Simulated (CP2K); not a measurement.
# C2H8BN (SMILES BN(C)C): GFN1-xTB

What is the energy change on altering one bond length of C2H8BN at GFN1-xTB? 

The results are computed with CP2K 2026.2.

2 further runs of the same task are left out: 1 that didn't finish, 1 set aside as unsound or not needed.

### 1 The molecule

The species is C2H8BN (12 atoms), meant as a singlet with charge 0. As SMILES, `BN(C)C`. Geometry: relaxed at PBE0-D4/def2-TZVP.

Bond lengths: B1–N2 1.385 Å, N2–C3 1.445 Å, N2–C4 1.445 Å, B1–H5 1.198 Å, B1–H6 1.198 Å, C3–H7 1.096 Å, C3–H8 1.088 Å, C3–H9 1.096 Å, C4–H10 1.096 Å, C4–H11 1.088 Å, C4–H12 1.096 Å. Some angles: B1–N2–C3 123.4°, B1–N2–C4 123.4°, C3–N2–C4 113.1°, N2–B1–H5 118.9°, N2–B1–H6 118.9°, N2–C3–H7 110.9°, N2–C3–H8 109.9°, N2–C3–H9 110.9°, N2–C4–H10 110.9°, N2–C4–H11 109.9°.

### 2 The energy at GFN1-xTB

Input file gas.inp:

```
&GLOBAL
  PROJECT_NAME gas
  RUN_TYPE ENERGY
  PRINT_LEVEL MEDIUM
&END GLOBAL

&FORCE_EVAL
  METHOD QUICKSTEP
  &DFT
    CHARGE 0
    MULTIPLICITY 1
    &QS
      METHOD XTB
      EPS_DEFAULT 1.0E-10
      &XTB
        GFN_TYPE TBLITE
        &TBLITE
          METHOD GFN1
        &END TBLITE
        CHECK_ATOMIC_CHARGES F
      &END XTB
    &END QS
    &POISSON
      PERIODIC NONE
      POISSON_SOLVER ANALYTIC
    &END POISSON
    &SCF
      SCF_GUESS ATOMIC
      EPS_SCF 1.0E-06
      MAX_SCF 150
      ADDED_MOS 4
      &DIAGONALIZATION
        ALGORITHM STANDARD
      &END DIAGONALIZATION
      &MIXING
        METHOD DIRECT_P_MIXING
        ALPHA 0.4
      &END MIXING
      &SMEAR ON
        METHOD FERMI_DIRAC
        ELECTRONIC_TEMPERATURE [K] 300
      &END SMEAR
    &END SCF
    &PRINT
      &MOMENTS
        PERIODIC F
        REFERENCE COM
        MAX_MOMENT 1
      &END MOMENTS
      &MO ON
        ENERGIES T
        OCCUPATION_NUMBERS T
        NDIGITS 6
        &EACH
          QS_SCF 0
        &END EACH
        ADD_LAST NUMERIC
      &END MO
      &HIRSHFELD OFF
      &END HIRSHFELD
    &END PRINT
  &END DFT
  &SUBSYS
    &CELL
      ABC [angstrom] 10.8 11.6 11.5
      PERIODIC NONE
    &END CELL
    &COORD
      B     -0.114400     1.570600     0.019700
      N     -0.008500     0.190000     0.004900
      C     -0.578000    -0.663300     1.022900
      C      0.682700    -0.544600    -1.030100
      H      0.389000     2.200100    -0.866100
      H     -0.706400     2.097000     0.918000
      H     -1.301000    -1.362400     0.586800
      H     -1.083500    -0.057600     1.772800
      H      0.201000    -1.257500     1.514800
      H      0.002400    -1.239300    -1.536500
      H      1.089600     0.147000    -1.765500
      H      1.504000    -1.135200    -0.607700
    &END COORD
    &TOPOLOGY
      &CENTER_COORDINATES
      &END CENTER_COORDINATES
    &END TOPOLOGY
  &END SUBSYS
&END FORCE_EVAL
```

Command:

```console
$ OMP_NUM_THREADS=1 cp2k.psmp -i gas.inp > gas.out 2>&1
```

Standard output:

```text
CP2K| version string:                                       CP2K version 2026.2
 CP2K| Input file name                                                   gas.inp

 GLOBAL| Basis set file name                                           BASIS_SET
 GLOBAL| Potential file name                                           POTENTIAL
 GLOBAL| Coordinate file name                                      __STD_INPUT__
 GLOBAL| Method name                                                        CP2K
 GLOBAL| Project name                                                        gas
 GLOBAL| Run type                                                         ENERGY
 GLOBAL| FFT library                                                       FFTW3
 GLOBAL| Diagonalization library                                       ScaLAPACK
 GLOBAL| Global print level                                               MEDIUM
 GLOBAL| Total number of message passing processes                             1
 GLOBAL| Number of threads for this process                                    1
 GLOBAL| CPU model name                     Intel(R) Xeon(R) Processor @ 2.70GHz

 CELL| Volume [angstrom^3]:                                          1440.720000
 CELL| Vector a [angstrom]:      10.800     0.000     0.000   |a| =    10.800000
 CELL| Vector b [angstrom]:       0.000    11.600     0.000   |b| =    11.600000
 CELL| Vector c [angstrom]:       0.000     0.000    11.500   |c| =    11.500000
 CELL| Angle (b,c), alpha [degree]:                                    90.000000
 CELL| Angle (a,c), beta  [degree]:                                    90.000000
 CELL| Angle (a,b), gamma [degree]:                                    90.000000
 CELL| Numerically orthorhombic:                                             YES
 CELL| Periodicity                                                          NONE

 GENERATE|  Preliminary Number of Bonds generated:                             0
 GENERATE|  Achieved consistency in connectivity generation.

                  #####   #####        #     #   #     #       #
                 #     # #     #      #    ##### #     #   # #####  ####
                 #     # #           #       #   ###   #       #   #    #
                 #     #  #####     #        #   #  #  #   #   #   ######
                 #   # #       #   #         #   #   # #   #   #   #
                 #    #  #     #  #          #   #  #  # # #   #    #   #
                  #### #  #####  #           #   ###   ##  #   #     ###

                                   GFN1-xTB
                                 Version 0.0

 xTB| Parameter file                                             xTB1_parameters
 xTB| Basis expansion STO-NG                                                   6
 xTB| Basis expansion STO-NG for Hydrogen                                      4
 xTB| Repulsive pair potential accuracy                               0.1000E-09
 xTB| Repulsive enhancement factor                                      0.000000
 xTB| Halogen interaction potential                                            T
 xTB| Halogen interaction potential cutoff radius                         20.000
 xTB| Nonbonded interactions                                                   F
 xTB| vdW potential type:                                              DFTD3(BJ)
 xTB| D3 Dispersion: Parameter                                         dftd3.dat
 xTB| Huckel constants ks kp kd                        1.850     2.250     2.000
 xTB| Huckel constants ksp k2sh                                  2.080     2.850
 xTB| Mataga-Nishimoto exponent                                            2.000
 xTB| Repulsion potential exponent                                         1.500
 xTB| Coordination number scaling kcn(s) kcn(p) kc     0.006    -0.003    -0.005
 xTB| Electronegativity scaling                                           -0.007
 xTB| Halogen potential scaling kxr kx2                          1.300     0.440
 xTB| SCC mixer:                                                       AUTO
 xTB| tblite accuracy:                                                 1.000E+00
 xTB| tblite SCC mixer damping:                                            0.400
 xTB| tblite SCC mixer iterations:                                           250
 xTB| tblite SCC mixer memory:                                               250
 xTB| tblite SCC mixer solver:                                         GVD
 xTB| tblite SCC mixer omega0:                                         1.000E-02
 xTB| tblite SCC mixer min weight:                                     1.000E+00
 xTB| tblite SCC mixer max weight:                                     1.000E+05
 xTB| tblite SCC mixer weight factor:                                  1.000E-02

 ATOMIC KIND INFORMATION

  1. Atomic kind: B                                     Number of atoms:       1

     Orbital Basis Set                                                 B _STO-6G

       Number of orbital shell sets:                                           2
       Number of orbital shells:                                               2
       Number of primitive Cartesian functions:                               12
       Number of Cartesian basis functions:                                    4
       Number of spherical basis functions:                                    4
       Norm type:                                                              3

     AE Potential information for                                          Boron
       Gaussian exponent of the core charge distribution:               2.974420
       Electronic configuration (s p d ...):                       2   1   0   0

  2. Atomic kind: N                                     Number of atoms:       1

     Orbital Basis Set                                                 N _STO-6G

       Number of orbital shell sets:                                           2
       Number of orbital shells:                                               2
       Number of primitive Cartesian functions:                               12
       Number of Cartesian basis functions:                                    4
       Number of spherical basis functions:                                    4
       Norm type:                                                              3

     AE Potential information for                                       Nitrogen
       Gaussian exponent of the core charge distribution:               3.555556
       Electronic configuration (s p d ...):                       2   3   0   0

  3. Atomic kind: C                                     Number of atoms:       2

     Orbital Basis Set                                                 C _STO-6G

       Number of orbital shell sets:                                           2
       Number of orbital shells:                                               2
       Number of primitive Cartesian functions:                               12
       Number of Cartesian basis functions:                                    4
       Number of spherical basis functions:                                    4
       Norm type:                                                              3

     AE Potential information for                                         Carbon
       Gaussian exponent of the core charge distribution:               3.373250
       Electronic configuration (s p d ...):                       2   2   0   0

  4. Atomic kind: H                                     Number of atoms:       8

     Orbital Basis Set                                                 H _STO-7G

       Number of orbital shell sets:                                           2
       Number of orbital shells:                                               2
       Number of primitive Cartesian functions:                               11
       Number of Cartesian basis functions:                                    2
       Number of spherical basis functions:                                    2
       Norm type:                                                              3

     AE Potential information for                                       Hydrogen
       Gaussian exponent of the core charge distribution:              12.500000
       Electronic configuration (s p d ...):                       1   0   0   0

 MOLECULE KIND INFORMATION

 All atoms are their own molecule, skipping detailed information

 TOTAL NUMBERS AND MAXIMUM NUMBERS

  Total number of            - Atomic kinds:                                   4
                             - Atoms:                                         12
                             - Shell sets:                                    24
                             - Shells:                                        24
                             - Primitive Cartesian functions:                136
                             - Cartesian basis functions:                     32
                             - Spherical basis functions:                     32

  Maximum angular momentum of the orbital basis functions:                     1

 MODULE QUICKSTEP: ATOMIC COORDINATES IN ANGSTROM

   Atom Kind Element         X             Y             Z       Z(eff)     Mass
      1    1 B     5      5.184100      6.951750      5.766050   3.0000  10.8110
      2    2 N     7      5.290000      5.571150      5.751250   5.0000  14.0067
      3    3 C     6      4.720500      4.717850      6.769250   4.0000  12.0107
[... 8 lines of this table left out ...]
     12    4 H     1      6.802500      4.245950      5.138650   1.0000   1.0079

 SCF PARAMETERS         Density guess:                                    ATOMIC
                        --------------------------------------------------------
                        max_scf:                                             150
                        max_scf_history:                                       0
                        max_diis:                                              4
                        --------------------------------------------------------
                        eps_scf:                                        1.00E-06
                        eps_scf_history:                                0.00E+00
                        eps_diis:                                       1.00E-01
                        eps_eigval:                                     1.00E-05
                        --------------------------------------------------------
                        level_shift [a.u.]:                             0.000000
                        added MOs                                        20    0
                        --------------------------------------------------------
                        Mixing method:                           DIRECT_P_MIXING
                        --------------------------------------------------------
                        Smear method:                                FERMI_DIRAC
                        Electronic temperature [K]:                        300.0
                        Electronic temperature [a.u.]:                  9.50E-04
                        Accuracy threshold:                             1.00E-10
                        --------------------------------------------------------
                        No outer SCF

 PW_GRID| Information for grid number                                          1
 PW_GRID| Cutoff [a.u.]                                                      1.0
 PW_GRID| spherical cutoff:                                                   NO
 PW_GRID|   Bounds   1             -4       4                Points:           9
 PW_GRID|   Bounds   2             -4       4                Points:           9
 PW_GRID|   Bounds   3             -4       4                Points:           9
 PW_GRID| Volume element (a.u.^3)   13.34         Volume (a.u.^3)      9722.4606
 PW_GRID| Grid span                                                    FULLSPACE

 POISSON| Solver                                                        ANALYTIC
 POISSON| Periodicity                                                       NONE

 Extrapolation method: initial_guess

 Number of electrons:                                                         24
 Number of occupied orbitals:                                                 12
 Number of molecular orbitals:                                                32

 Number of orbital functions:                                                 32
 Number of independent orbital functions:                                     32

 SCF WAVEFUNCTION OPTIMIZATION

  Step     Update method      Time    Convergence         Total energy    Change
  ------------------------------------------------------------------------------
     1 TBLite/Diag 0.40E+00    0.0     0.41079912       -13.0424428373 -1.30E+01
     2 TBLite/Diag 0.40E+00    0.0     0.34477760       -13.1214253587 -7.90E-02
     3 TBLite/Diag 0.40E+00    0.0     0.04832187       -13.1252343884 -3.81E-03
     4 TBLite/Diag 0.40E+00    0.0     0.00707430       -13.1253290633 -9.47E-05
     5 TBLite/Diag 0.40E+00    0.0     0.00137850       -13.1253322200 -3.16E-06
     6 TBLite/Diag 0.40E+00    0.0     0.00085891       -13.1253328620 -6.42E-07
     7 TBLite/Diag 0.40E+00    0.0     0.00009544       -13.1253328693 -7.34E-09
     8 TBLite/Diag 0.40E+00    0.0     0.00003964       -13.1253328703 -1.01E-09
     9 TBLite/Diag 0.40E+00    0.0     0.00000910       -13.1253328705 -1.82E-10
    10 TBLite/Diag 0.40E+00    0.0     0.00000190       -13.1253328705 -4.72E-12
    11 TBLite/Diag 0.40E+00    0.0     0.00000020       -13.1253328705 -3.73E-14

  *** SCF run converged in    11 steps ***

  Core Hamiltonian energy:                                    -13.30224526493151
  Repulsive potential energy:                                   0.16828351841749
  Electrostatic energy:                                         0.01191699748757
  Self-consistent dispersion energy:                            0.00000000000000
  Non-self consistent dispersion energy:                       -0.00328812148807
  Correction for halogen bonding:                               0.00000000000000
  Electronic entropic energy:                                  -0.00000000000000
  Fermi energy:                                                -0.23612790376009

  Total energy:                                               -13.12533287051452
  Total energy (extrapolated to T->0):                        -13.12533287051452

 MULLIKEN POPULATION ANALYSIS

  # Atom   Element   Kind        Atomic population                    Net charge
       1     B          1                 2.790429                      0.209571
       2     N          2                 5.279501                     -0.279501
       3     C          3                 3.944582                      0.055418
[... 8 lines of this table left out ...]
      12     H          4                 0.976227                      0.023773
 # Total charge                          24.000000                     -0.000000

 TB_DIPOLE| Dipole type                                             non-periodic
 TB_DIPOLE| Ref. Point [Bohr]      10.01263222      10.31902740      10.86606374
 TB_DIPOLE| Moment [a.u.]           0.05050763      -0.65865615      -0.00709865
 TB_DIPOLE| Moment [Debye]          0.12837759      -1.67413678      -0.01804298
 TB_DIPOLE| Derivative [a.u.]       0.00000000       0.00000000       0.00000000

 MO| EIGENVALUES AND OCCUPATION NUMBERS
 MO|
 MO|  Index      Eigenvalue [a.u.]        Eigenvalue [eV]             Occupation
 MO|      1              -0.760952             -20.706557               2.000000
 MO|      2              -0.644462             -17.536707               2.000000
 MO|      3              -0.627857             -17.084866               2.000000
[... 28 lines of this table left out ...]
 MO|     32               0.519634              14.139963               0.000000
 MO| Sum:                                                              24.000000
 MO| E(Fermi):           -0.236128 a.u.         -6.425367 eV
 MO| Band gap:            0.207397 a.u.          5.643550 eV

 ENERGY| Total FORCE_EVAL ( QS ) energy [hartree]            -13.125332870514518

 MEMORY| Estimated peak process memory [MiB]                                 192

 -------------------------------------------------------------------------------
 ----                             MULTIGRID INFO                            ----
 -------------------------------------------------------------------------------
 total grid count     :          2256              cutoff [a.u.]            1.00

 -------------------------------------------------------------------------------
 -                                                                             -
 -                                T I M I N G                                  -
 -                                                                             -
 -------------------------------------------------------------------------------
 SUBROUTINE                       CALLS  ASD         SELF TIME        TOTAL TIME
                                MAXIMUM       AVERAGE  MAXIMUM  AVERAGE  MAXIMUM
 CP2K                                 1  1.0    0.009    0.009    0.138    0.138
 qs_energies                          1  2.0    0.000    0.000    0.100    0.100
 scf_env_do_scf                       1  3.0    0.000    0.000    0.090    0.090
 scf_env_do_scf_inner_loop           11  4.0    0.006    0.006    0.090    0.090
 qs_scf_new_mos                      11  5.0    0.001    0.001    0.060    0.060
 calculate_dm_sparse                 12  6.0    0.000    0.000    0.031    0.031
 cp_dbcsr_plus_fm_fm_t               12  7.0    0.000    0.000    0.030    0.030
 qs_init_subsys                       1  2.0    0.005    0.005    0.026    0.026
 dbcsr_multiply_generic              12  8.0    0.002    0.002    0.022    0.022
 dbcsr_complete_redistribute         47  8.2    0.008    0.008    0.020    0.020
 copy_dbcsr_to_fm                    23  6.3    0.001    0.001    0.018    0.018
 qs_ks_update_qs_env                 11  5.0    0.000    0.000    0.015    0.015
 rebuild_ks_matrix                   11  6.0    0.000    0.000    0.014    0.014
 build_tblite_ks_matrix              11  7.0    0.013    0.013    0.014    0.014
 eigensolver                         12  6.0    0.001    0.001    0.014    0.014
 -------------------------------------------------------------------------------

 -------------------------------------------------------------------------------
```

It took 1.8 s on 1 thread of Intel Xeon at 2.70GHz, shared host; peak memory 0.19 GiB.

(Continued in part 2 of 2.)
